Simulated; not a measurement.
**BeGa: a trial structure relaxed**

Where does BeGa go from the start given, CuAu (L1_0) type (P4/mmm, No. 123)?

Program: an electronic-structure code. Level of theory: DFT PBE, scalar-relativistic, plane waves, PAW. These are calculated values, not measurements.

**1. The structure to begin with**

It takes space group P4/mmm (No. 123, tetragonal). Conventional cell: a = 2.718 Å, b = 2.718 Å, c = 3.563 Å, α = 90.00°, β = 90.00°, γ = 90.00°. Be (site symmetry 4/mmm) has 8 Ga at 2.62 Å and 4 Be at 2.72 Å as nearest neighbours. Ga (site symmetry 4/mmm) is surrounded by 8 Be at 2.62 Å and 4 Ga at 2.72 Å.

Structure file:

```xyz
2
Lattice="2.7184 0.0000 0.0000 0.0000 2.7184 0.0000 0.0000 0.0000 3.5631" Properties=species:S:1:pos:R:3 pbc="T T T"
Be    1.3592    1.3592    1.7815
Ga    0.0000    0.0000    0.0000
```

This is candidate A: CuAu (L1_0) type (P4/mmm, No. 123).

**2. Quick check of gap, pressure and forces (candidate A)**

The input, input.yaml:

```yaml
crystal:
  lattice:
    - [2.7184200004, 0.0, 0.0]
    - [0.0, 2.7184200004, 0.0]
    - [0.0, 0.0, 3.563071929]
  atoms:
    - { symbol: Be, position: [0.5, 0.5, 0.5] }
    - { symbol: Ga, position: [0.0, 0.0, 0.0] }
basis:
  ecutwfc: 420
kpoints:
  mp_grid: { grid: [6, 6, 6] }
hamiltonian:
  xc: pbe
scf:
  occupations: { method: gaussian, width: 0.1 }
  lower_state_search: "off"
output:
  forces: true
  stress: true
  eigenvalues: true
```

Started as:

```sh
> dft run input.yaml --threads 1 --pin off --max-ram 2560MiB --backend cpu --events-out ev --progress --plain --runs-dir out
```

The program printed, shortened:

```text
[...]
SCF converged after 6 iterations
Free energy (F): -3875.143498 eV
[...]
E sigma→0 (E₀):  -3875.141175 eV
Entropy (-TS):   -0.004647 eV (-2.324 meV/atom)
Fermi energy:    9.722446 eV
[...]
--- Forces (eV/Å), atoms counted from 1 ---
  atom   1  Be     0.00000000    -0.00000000    -0.00000000
  atom   2  Ga    -0.00000000     0.00000000     0.00000000
[...]
--- Stress (GPa, compression-positive) ---
       -2.533438      -0.000000       0.000000
       -0.000000      -2.533438       0.000000
        0.000000       0.000000      -0.191315
  P = ⅓ Tr σ = -1.7527 GPa (-17.527 kbar)
--- Band table (eV; the first three rows and the last of 40) ---
  k-point 0: bands = ["-5.5087", "-5.3476", "-5.0725", "-5.0725", "-5.0068", "-1.9189", "8.0150", "11.7300", "15.2721", "15.2721", "19.6552", "21.4715"]
[...]
```

Wall time 0.95 s (1 thread of Arm Neoverse V2, shared host); peak memory 0.27 GiB.

From the probe: pressure -1.8 GPa, largest force 0.00 eV/Å, gap on this mesh none (metal). The gap decides the next run's mesh: 20×20×16 points.

**3. Relaxing cell and atoms (candidate A)**

Edit input.yaml of step 2 so:

```diff
@@ -11,3 +11,3 @@
 kpoints:
-  mp_grid: { grid: [6, 6, 6] }
+  mp_grid: { grid: [20, 20, 16] }
 hamiltonian:
@@ -16,3 +16,2 @@
   occupations: { method: gaussian, width: 0.1 }
-  lower_state_search: "off"
 output:
@@ -21 +20,10 @@
   eigenvalues: true
+  write_density: true
+  write_potential: true
+  elf: true
+  volumetric_format: npy
+relax:
+  adjacent_minimum: "off"
+  f_tol: 0.01
+  max_steps: 80
+  cell: { stress_tol: 0.05 }
```

Started as:

```sh
> dft run input.yaml --threads 1 --pin off --max-ram 2560MiB --backend cpu --events-out ev --progress --plain --runs-dir out
```

The program printed:

```text
Warning: RAYON_NUM_THREADS=1 ignored (pool sized by the plan → 1); use --threads N
Engine: dft, aarch64-unknown-linux-gnu
Pseudopotentials: kind: paw
Pseudopotential: Be, paw, valence charge 2, recommended cutoff 420 eV (normal), Be.paw
Pseudopotential: Ga, paw, valence charge 13, recommended cutoff 420 eV (normal), Ga.paw
Functional definition: PBE
  parameter kappa = 0.804
  parameter beta = 0.06672455060314922
  exchange = pbe_x(kappa = kappa, mu = beta*pi^2/3)
  correlation = pbe_c(beta = beta)
Crystal: 2 atoms, lattice volume = 26.330 Å³
Basis set: ecut = 420 eV, 535 PW (Γ), exchange–correlation on 40×40×48 points (8 copies of the dense FFT grid, shifted against one another)
Bands: 12, of which v1, the nominal top of the filled ones, is band 8 counted from 1 (7 counted from 0)
Symmetry: 16 space group operations
Space group: P4/mmm (ITA 123), of the structure as read, at distance tolerance 3.0e-5 Å
k-points: 594 of 6400
Non-local potential: Be, projectors of the file, l = 0: 2, l = 1: 2, l = 2: 1
Non-local potential: Ga, projectors of the file, l = 0: 2, l = 1: 2, l = 2: 3, l = 3: 1
PAW form: soft (Blöchl's): semilocal exchange-correlation on the pseudo side does not see the compensation charge
PAW one-centre angular grid: Be, 110 points (default); XC on 64 Gauss nodes
PAW one-centre angular grid: Ga, 590 points (default); XC on 64 Gauss nodes
Initial density: superposition of atomic densities (neutral atoms: chi_scale 0, normalization atom), corrected by the library's trained network
Initial wavefunctions: pseudopotential atomic-orbital guess
Functional: x = pbe(κ = 0.804, μ = 0.2195149727645171), c = pbe(β = 0.06672455060314922)
SCF iter   1: F=—  HF=-3875.085837 eV  |F-HF|=—  |Δ(HF+E_count)|=         —  Δρ=1.21e-3  dr2=1.91e-4  ethr=1.77e-3  ⟨swp⟩=5.0  Hψ=42193  notcnv=0
preconditioner: auto → none  [metal: Δε(μ)=0.007 eV  Ē_g=17.490 eV  σ=0.100 eV  W_gap=0.04  n_scr=6 (ndim 8)  ℏωp=28.0 eV  f_vac=0.000  D(μ)=0.64/eV (n_scr^D=2)  sad-step TF]
SCF iter   2: F=—  HF=-3875.085515 eV  |F-HF|=—  |Δ(HF+E_count)|=   3.22e-4  Δρ=7.75e-4  dr2=1.22e-4  ethr=1.27e-6  ⟨swp⟩=2.0  Hψ=15000  notcnv=0
SCF iter   3: F=—  HF=-3875.085480 eV  |F-HF|=—  |Δ(HF+E_count)|=   3.53e-5  Δρ=3.85e-4  dr2=1.78e-5  ethr=8.16e-7  ⟨swp⟩=2.1  Hψ=10862  notcnv=0  defer=1
SCF iter   4: F=—  HF=-3875.085494 eV  |F-HF|=—  |Δ(HF+E_count)|=   1.42e-5  Δρ=9.59e-5  dr2=1.38e-6  ethr=1.18e-7  ⟨swp⟩=2.0  Hψ=11299  notcnv=0  defer=1
SCF iter   5: F=—  HF=-3875.085494 eV  |F-HF|=—  |Δ(HF+E_count)|=   6.96e-7  Δρ=2.29e-5  dr2=1.55e-7  ethr=9.17e-9  ⟨swp⟩=2.0  Hψ=11055  notcnv=0  defer=1
SCF iter   6: F=-3875.085494 eV  HF=-3875.085494 eV  |F-HF|=3.29e-9  |Δ(HF+E_count)|=   5.71e-8  Δρ=4.31e-6  dr2=2.99e-9  ethr=6.67e-10  ⟨swp⟩=8.2  Hψ=40320  notcnv=0
SCF 1 converged in 6 iterations: F = -3875.085494 eV  dr2 = 2.99e-9
relax step   1: F+E_penalty+E_count = -3875.08549438 eV  Δ(F+E_penalty+E_count) = +0.000e0 eV  max|allowed force component| = 4.909e-30 eV/Å  Δτ_max = 0.0000 Å  P = -1.763 GPa  Ω = 26.330 Å³  (6 SCF iters, dr2 threshold 1.00e-7 eV, accepted)
Crystal: 2 atoms, lattice volume = 25.838 Å³
Basis set: ecut = 420 eV, 505 PW (Γ), exchange–correlation on 40×40×48 points (8 copies of the dense FFT grid, shifted against one another)
Initial density: handed on by an earlier stage of this run
Initial wavefunctions: those handed on with the density
iter 1 solved again at ethr=2.41e-6 eV; its pass at ethr=3.10e-3 eV (dr2=3.62e-4 eV) is discarded
SCF iter   1: F=—  HF=-3875.101224 eV  |F-HF|=—  |Δ(HF+E_count)|=         —  Δρ=1.42e-3  dr2=3.65e-4  ethr=2.41e-6  ⟨swp⟩=1.9  Hψ=57181  notcnv=0
preconditioner: auto → none  [metal: Δε(μ)=0.014 eV  Ē_g=17.608 eV  σ=0.100 eV  W_gap=0.08  n_scr=6 (ndim 8)  ℏωp=28.3 eV  f_vac=0.000  D(μ)=0.62/eV (n_scr^D=2)]
SCF iter   2: F=—  HF=-3875.101193 eV  |F-HF|=—  |Δ(HF+E_count)|=   3.09e-5  Δρ=7.00e-4  dr2=6.28e-5  ethr=2.41e-6  ⟨swp⟩=2.2  Hψ=11670  notcnv=0
SCF iter   3: F=—  HF=-3875.101232 eV  |F-HF|=—  |Δ(HF+E_count)|=   3.83e-5  Δρ=2.55e-4  dr2=1.36e-5  ethr=4.19e-7  ⟨swp⟩=2.1  Hψ=10618  notcnv=0
SCF iter   4: F=—  HF=-3875.101226 eV  |F-HF|=—  |Δ(HF+E_count)|=   5.25e-6  Δρ=4.85e-5  dr2=3.16e-7  ethr=9.09e-8  ⟨swp⟩=2.0  Hψ=11354  notcnv=0
SCF iter   5: F=-3875.101226 eV  HF=-3875.101226 eV  |F-HF|=1.25e-9  |Δ(HF+E_count)|=   6.71e-8  Δρ=3.90e-6  dr2=2.09e-9  ethr=1.33e-9  ⟨swp⟩=8.4  Hψ=47572  notcnv=0
SCF 2 converged in 5 iterations: F = -3875.101226 eV  dr2 = 2.09e-9
relax step   2: F+E_penalty+E_count = -3875.10122642 eV  Δ(F+E_penalty+E_count) = -1.573e-2 eV  max|allowed force component| = 4.006e-32 eV/Å  Δτ_max = 0.0000 Å  P = -0.237 GPa  Ω = 25.838 Å³  energy of the carried Pulay correction = +1.708e-4 eV  (5 SCF iters, dr2 threshold 2.00e-7 eV, accepted)
Crystal: 2 atoms, lattice volume = 25.759 Å³
iter 1 solved again at ethr=5.00e-8 eV; its pass at ethr=3.10e-3 eV (dr2=7.51e-6 eV) is discarded
SCF iter   1: F=—  HF=-3875.101329 eV  |F-HF|=—  |Δ(HF+E_count)|=         —  Δρ=1.66e-4  dr2=7.59e-6  ethr=5.00e-8  ⟨swp⟩=3.0  Hψ=53617  notcnv=0
preconditioner: auto → none  [metal: Δε(μ)=0.002 eV  Ē_g=17.645 eV  σ=0.100 eV  W_gap=0.01  n_scr=6 (ndim 8)  ℏωp=28.3 eV  f_vac=0.000  D(μ)=0.61/eV (n_scr^D=2)]
SCF iter   2: F=—  HF=-3875.101359 eV  |F-HF|=—  |Δ(HF+E_count)|=   2.95e-5  Δρ=7.06e-5  dr2=7.87e-7  ethr=5.00e-8  ⟨swp⟩=2.1  Hψ=11181  notcnv=0
SCF iter   3: F=—  HF=-3875.101359 eV  |F-HF|=—  |Δ(HF+E_count)|=   1.93e-7  Δρ=3.45e-5  dr2=2.02e-7  ethr=1.33e-9  ⟨swp⟩=9.1  Hψ=52296  notcnv=0
SCF iter   4: F=-3875.101359 eV  HF=-3875.101359 eV  |F-HF|=6.87e-10  |Δ(HF+E_count)|=   1.02e-8  Δρ=7.32e-6  dr2=6.18e-9  ethr=1.33e-9  ⟨swp⟩=8.4  Hψ=47950  notcnv=0
SCF 3 converged in 4 iterations: F = -3875.101359 eV  dr2 = 6.18e-9
relax step   3: F+E_penalty+E_count = -3875.10135870 eV  Δ(F+E_penalty+E_count) = -1.323e-4 eV  max|allowed force component| = 1.233e-31 eV/Å  Δτ_max = 0.0000 Å  P = +0.042 GPa  Ω = 25.759 Å³  energy of the carried Pulay correction = +1.990e-4 eV  (4 SCF iters, dr2 threshold 2.00e-7 eV, accepted)
Crystal: 2 atoms, lattice volume = 25.771 Å³
iter 1 solved again at ethr=1.22e-9 eV; its pass at ethr=3.10e-3 eV (dr2=1.82e-7 eV) is discarded
SCF iter   1: F=—  HF=-3875.101326 eV  |F-HF|=—  |Δ(HF+E_count)|=         —  Δρ=2.33e-5  dr2=1.91e-7  ethr=1.22e-9  ⟨swp⟩=3.0  Hψ=53097  notcnv=0
preconditioner: auto → none  [metal: Δε(μ)=0.012 eV  Ē_g=17.647 eV  σ=0.100 eV  W_gap=0.06  n_scr=6 (ndim 8)  ℏωp=28.3 eV  f_vac=0.000  D(μ)=0.61/eV (n_scr^D=2)]
SCF iter   2: F=—  HF=-3875.101357 eV  |F-HF|=—  |Δ(HF+E_count)|=   3.11e-5  Δρ=7.08e-6  dr2=1.21e-8  ethr=1.22e-9  ⟨swp⟩=2.0  Hψ=11413  notcnv=0
SCF iter   3: F=-3875.101357 eV  HF=-3875.101357 eV  |F-HF|=1.75e-9  |Δ(HF+E_count)|=   8.25e-9  Δρ=3.94e-6  dr2=3.40e-9  ethr=5.79e-11  ⟨swp⟩=6.9  Hψ=34824  notcnv=0
SCF 4 converged in 3 iterations: F = -3875.101357 eV  dr2 = 3.40e-9
relax step   4: F+E_penalty+E_count = -3875.10135709 eV  Δ(F+E_penalty+E_count) = +1.612e-6 eV  max|allowed force component| = 1.233e-32 eV/Å  Δτ_max = 0.0000 Å  P = -0.000 GPa  Ω = 25.771 Å³  energy of the carried Pulay correction = +1.947e-4 eV  (3 SCF iters, dr2 threshold 8.69e-9 eV, accepted)
Basis set: ecut = 420 eV, 505 PW (Γ), exchange–correlation on 36×36×50 points (8 copies of the dense FFT grid, shifted against one another)
Initial wavefunctions: pseudopotential atomic-orbital guess (no wavefunctions were taken with the density)
iter 1 solved again at ethr=4.96e-7 eV; its pass at ethr=3.10e-3 eV (dr2=7.43e-5 eV) is discarded
SCF iter   1: F=—  HF=-3875.101017 eV  |F-HF|=—  |Δ(HF+E_count)|=         —  Δρ=3.81e-4  dr2=8.58e-7  ethr=4.96e-7  ⟨swp⟩=2.2  Hψ=58443  notcnv=0
preconditioner: auto → none  [metal: Δε(μ)=0.012 eV  Ē_g=17.647 eV  σ=0.100 eV  W_gap=0.07  n_scr=6 (ndim 8)  ℏωp=28.3 eV  f_vac=0.000  D(μ)=0.61/eV (n_scr^D=2)]
SCF iter   2: F=—  HF=-3875.101144 eV  |F-HF|=—  |Δ(HF+E_count)|=   1.27e-4  Δρ=1.92e-4  dr2=2.86e-7  ethr=5.72e-9  ⟨swp⟩=2.1  Hψ=10494  notcnv=0
SCF iter   3: F=—  HF=-3875.101171 eV  |F-HF|=—  |Δ(HF+E_count)|=   2.67e-5  Δρ=3.37e-5  dr2=4.60e-8  ethr=1.90e-9  ⟨swp⟩=2.1  Hψ=10692  notcnv=0
SCF iter   4: F=—  HF=-3875.101171 eV  |F-HF|=—  |Δ(HF+E_count)|=   6.89e-7  Δρ=3.07e-6  dr2=1.85e-10  ethr=3.07e-10  ⟨swp⟩=2.0  Hψ=11464  notcnv=0
SCF iter   5: F=-3875.101171 eV  HF=-3875.101171 eV  |F-HF|=3.77e-10  |Δ(HF+E_count)|=   6.19e-9  Δρ=7.85e-7  dr2=1.93e-11  ethr=1.00e-12  ⟨swp⟩=5.1  Hψ=26384  notcnv=0
SCF 5 converged in 5 iterations: F = -3875.101171 eV  dr2 = 1.93e-11
relax step   5: F+E_penalty+E_count = -3875.10117131 eV  Δ(F+E_penalty+E_count) = +1.858e-4 eV  max|allowed force component| = 2.465e-32 eV/Å  Δτ_max = 0.0000 Å  P = -0.002 GPa  Ω = 25.771 Å³  stress off target by 4.60e-3 GPa  SCF on the basis re-selected at this cell (its energy is not comparable with the rows above)  (5 SCF iters)
basis re-selected at this cell: Δ(F+E_penalty+E_count) = +1.858e-4 eV, ΔP = -0.002 GPa vs the last step (what re-selecting the basis moved, of the pressure what is left beyond the Pulay correction that the steps carried, after the strain that the cell walked since its last selection, with what the two solves' SCF thresholds leave and, on support functions, any second-order correction that the steps lacked; it is no measure of the basis error at this ecutwfc). The dense FFT grid was sized anew with the basis: this SCF ran on 18×18×25 points, the steps before it on 20×20×24, so part of this shift can come from that change (see relax.cell in the input reference). This SCF's stress stands 4.60e-3 GPa from its target on what of the cell is left free (relax.cell.stress_tol is 5.00e-2 GPa) and its largest allowed force component is 2.47e-32 eV/Å (relax.f_tol is 1.00e-2 eV/Å): within both
SCF converged after 5 iterations
Free energy (F): -3875.101171 eV
Harris-Foulkes:  -3875.101171 eV  (|F-HF|=3.77e-10)
Internal energy: -3875.098104 eV  (E = F + TS)
E sigma→0 (E₀):  -3875.099638 eV
Entropy (-TS):   -0.003067 eV (-1.534 meV/atom)
Fermi energy:    10.104988 eV
--- Per-component energies (eV) ---
  E_band       = -23.283219
  E_kinetic    = 134.299833
  E_local      = -1970.018377  (includes V_loc(G=0)·N_el)
  E_nonlocal   = 427.711923
  E_hartree    = 936.478849
  E_xc         = -88.636988
  E_vxc        = -78.543815  (∫ρ·V_xc dr)
  E_paw        = -2046.581307  (= ΣΔE_a)
  E_vpaw       = -409.690284  (= ΣTr[D̂ρ^β])
  E_aug_tail   = -0.000119  (compensation charges beyond the density's cutoff)
  E_ewald      = -1268.351917
  E_smearing   = -0.003067  (= −TS)
  E_closure    = 0.000000  (closes the sum)
  Σ components = -3875.101171   (vs F -3875.101171, Δ=0.00e0)
--- Forces (eV/Å), atoms counted from 1 ---
  atom   1  Be    -0.00000000    -0.00000000     0.00000000
  atom   2  Ga     0.00000000     0.00000000     0.00000000
  max |Σ_I F_I| component: 1.69e-32 eV/Å
--- Stress (GPa, compression-positive) ---
       -0.004603      -0.000000      -0.000000
       -0.000000      -0.004603       0.000000
       -0.000000       0.000000       0.002390
  P = ⅓ Tr σ = -0.0023 GPa (-0.023 kbar)
--- Band table (eV; the first three rows and the last of 594) ---
  k-point 0: bands = ["-5.3376", "-5.1372", "-4.8208", "-4.8208", "-4.7509", "-1.8292", "7.7077", "11.2929", "16.1801", "16.1801", "20.5309", "22.6947"]
  k-point 1: bands = ["-5.3375", "-5.1360", "-4.8213", "-4.8213", "-4.7508", "-1.7912", "7.3206", "11.7532", "16.2244", "16.2244", "20.5694", "22.6940"]
  k-point 2: bands = ["-5.3370", "-5.1326", "-4.8228", "-4.8228", "-4.7508", "-1.6776", "6.4877", "12.8045", "16.3566", "16.3566", "20.6850", "22.6933"]
  k-point 593: bands = ["-5.2478", "-5.0674", "-5.0674", "-4.7619", "-4.5779", "9.9555", "9.9555", "10.4993", "10.4993", "11.1616", "11.7593", "12.1556"]
--- Relaxed structure (4 steps of the walk, 4 accepted, 1 SCFs on fresh bases) ---
  F+E_penalty+E_count = -3875.10117131 eV   max|allowed force component| = 2.465e-32 eV/Å   (the final SCF, on the basis selected at the relaxed cell)
  cell:  # Å, volume = 25.7712 Å³
    - [2.659297253230322, 1.6498422374259292e-35, 9.283112322583227e-33]
    - [-3.354679216099389e-34, 2.659297253230322, 4.223596127810379e-33]
    - [1.2167507936773304e-32, 5.5359277816598924e-33, 3.644192602457988]
  atoms:
    - { symbol: Be, position: [0.5, 0.5, 0.5] }
    - { symbol: Ga, position: [3.5077766395432954e-34, -3.43167103197924e-35, 1.2371638584407535e-37] }
```

Run time: 59 s. Hardware: 1 thread of Arm Neoverse V2, shared host; peak memory 0.48 GiB.

Relaxation path:

| step | E - E(step 1) (eV/cell) | largest force component (eV/Å) | pressure (GPa) | volume (Å³) |
| --- | --- | --- | --- | --- |
| 1 | 0.0000 | 0.0000 | -1.76 | 26.33 |
| 2 | -0.0157 | 0.0000 | -0.24 | 25.84 |
| 3 | -0.0159 | 0.0000 | 0.04 | 25.76 |
| 4 | -0.0159 | 0.0000 | 0.00 | 25.77 |
| 5 | -0.0157 | 0.0000 | 0.00 | 25.77 |

Step 1 is the start. Step 5 repeats the geometry before it on a plane-wave basis chosen anew for that cell, so its energy need not be comparable with the rows above.

|  | before | after | change |
| --- | --- | --- | --- |
| a (Å) | 2.718 | 2.659 | -2.2 % |
| b (Å) | 2.718 | 2.659 | -2.2 % |
| c (Å) | 3.563 | 3.644 | +2.3 % |
| volume (Å³/atom) | 13.17 | 12.89 | -2.1 % |
| shortest distance (Å) | 2.621 | 2.618 | -0.1 % |
| space group (0.01 Å) | P4/mmm | P4/mmm | same |

The run keeps the 16 symmetry operations of the start, so it could not have lowered the symmetry.

Density in a lattice plane of the grid's cell (edges 2.66 and 3.64 Å, at 0.500 of the third edge), which holds Be.

Ten even steps from ' ' (0.05 e/Å³) to '@' (0.30 e/Å³):
```
@@%%%%##**++==----::----==++**##%%%%
%%%%##****++==----------==++****##%%
######**++++======--======++++**####
********++++++==========++++++******
********++++++++++++++++++++++******
++++++++++****++++++++++****++++++++
++++++++******++++++++++******++++++
++++++++++**++==------==++**++++++++
====++++++++==--......--==++++++++==
====++++++++==::      ::==++++++++==
====++++++++==--......--==++++++++==
++++++++++**++==------==++**++++++++
++++++++******++++++++++******++++++
++++++++++****++++++++++****++++++++
********++++++++++++++++++++++******
********++++++==========++++++******
######**++++======--======++++**####
%%%%##****++==----------==++****##%%
@@%%%%##**++==----::----==++**##%%%%
@@@@%%##**++==----::----==++**##%%@@
```
Columns run along the first of these edges and rows up along the second, over one cell in 18 and 20 even steps from the bottom left corner. Atoms in the plane (fractional): Be at (0.50, 0.50).

ELF in the same plane.

Ten even steps from '0' (0.00) to '9' (0.55):
```
777665433233456677
877765543334556777
888776655455667788
988888766666788888
999999877677899999
999999875557899999
999998643234689999
999986310001368999
999874100000147899
999863100000136899
999874100000147899
999986310001368999
999998643234689999
999999875557899999
999999877677899999
988888766666788888
888776655455667788
877765543334556777
777665433233456677
777665432223456677
```
Columns run along the first of these edges and rows up along the second, over one cell in 18 and 20 even steps from the bottom left corner. Atoms in the plane (fractional): Be at (0.50, 0.50).

Both are smooth fields of the valence electrons: close to the nuclei they are not physical.

Maxima of ELF outside the ion cores: 0.56 beside Be, off the lines to its neighbours, 1.2 Å from Be.

**4. Changing settings: ecutrho_ratio 6, accuracy low, ecutwfc left out**

The input, input.yaml:

```yaml
crystal:
  lattice:
    - [2.6592972532, 0.0, 0.0]
    - [0.0, 2.6592972532, 0.0]
    - [0.0, 0.0, 3.6441926025]
  atoms:
    - { symbol: Be, position: [0.5, 0.5, 0.5] }
    - { symbol: Ga, position: [0.0, 0.0, 0.0] }
basis:
  ecutrho_ratio: 6
kpoints:
  mp_grid: { grid: [20, 20, 16] }
hamiltonian:
  xc: pbe
scf:
  occupations: { method: gaussian, width: 0.1 }
output:
  forces: true
  eigenvalues: true
  stress: true
accuracy: low
```

Started as:

```sh
> dft run input.yaml --threads 1 --pin off --max-ram 2560MiB --backend cpu --events-out ev --progress --plain --runs-dir out
```

The program printed, shortened:

```text
Warning: RAYON_NUM_THREADS=1 ignored (pool sized by the plan → 1); use --threads N
[...]
[... 4 set-up lines as earlier in the session ...]
[...]
Crystal: 2 atoms, lattice volume = 25.771 Å³
[...]
  atom   1  Be     0.00000000    -0.00000000     0.00000000
  atom   2  Ga     0.00000000     0.00000000     0.00000000
[...]
--- Stress (GPa, compression-positive) ---
       -0.004243       0.000000       0.000000
        0.000000      -0.004243       0.000000
        0.000000       0.000000       0.002960
  P = ⅓ Tr σ = -0.0018 GPa (-0.018 kbar)
--- Band table (eV; the first three rows and the last of 594) ---
  k-point 0: bands = ["-5.3380", "-5.1377", "-4.8213", "-4.8213", "-4.7513", "-1.8292", "7.7077", "11.2929", "16.1801", "16.1801", "20.5308", "22.6947"]
[...]
```

Run time: 10 s. Hardware: 1 thread of Arm Neoverse V2, shared host; peak memory 0.44 GiB.

```csv
run,ending,energy change,pressure (GPa),gap (eV),force (eV/Å),cycles,time
step 3,converged,0,0.0,0.00,0.00,-,59 s
variant,converged,0.0 meV/atom,0.0,0.00,0.00,6,10 s
```

Changing the numerical grids and accuracy level hardly moves the energy: 0.0 meV/atom.

**5. Stability test: the unmoved cell on a coarse mesh (candidate A)**

The input, input.yaml:

```yaml
crystal:
  lattice:
    - [0.0, 0.0, 3.6441926025]
    - [5.3185945065, 0.0, 0.0]
    - [0.0, 5.3185945065, 0.0]
  atoms:
    - { symbol: Be, position: [0.5, 0.25, 0.25] }
    - { symbol: Be, position: [0.5, 0.25, 0.75] }
    - { symbol: Be, position: [0.5, 0.75, 0.25] }
    - { symbol: Be, position: [0.5, 0.75, 0.75] }
    - { symbol: Ga, position: [0.0, 0.0, 0.5] }
    - { symbol: Ga, position: [0.0, 0.0, 1.0] }
    - { symbol: Ga, position: [0.0, 0.5, 0.5] }
    - { symbol: Ga, position: [0.0, 0.5, 1.0] }
basis:
  ecutwfc: 420
kpoints:
  mp_grid: { grid: [6, 4, 4] }
hamiltonian:
  xc: pbe
scf:
  occupations: { method: gaussian, width: 0.1 }
output:
  forces: true
  stress: true
  eigenvalues: true
```

Started as:

```sh
> dft run input.yaml --threads 1 --pin off --max-ram 2560MiB --backend cpu --events-out ev --progress --plain --runs-dir out
```

The program printed, shortened:

```text
Warning: RAYON_NUM_THREADS=1 ignored (pool sized by the plan → 1); use --threads N
[...]
[... 4 set-up lines as earlier in the session ...]
[...]
Crystal: 8 atoms, lattice volume = 103.085 Å³
[...]
  atom   5  Ga     0.00000000     0.00000000     0.00000000
  atom   6  Ga     0.00000000     0.00000000    -0.00000000
  atom   7  Ga     0.00000000     0.00000000     0.00000000
  atom   8  Ga     0.00000000     0.00000000    -0.00000000
[...]
--- Stress (GPa, compression-positive) ---
       -0.935128       0.000000       0.000000
        0.000000      -0.935128       0.000000
        0.000000       0.000000       1.737242
  P = ⅓ Tr σ = -0.0443 GPa (-0.443 kbar)
--- Band table (eV; the first three rows and the last of 24) ---
[...]
```

Wall time 6.2 s (1 thread of Arm Neoverse V2, shared host); peak memory 0.36 GiB.

The cell is 4 times the relaxed one, so that distortions of longer period can show.

[end of part 1 of 3]
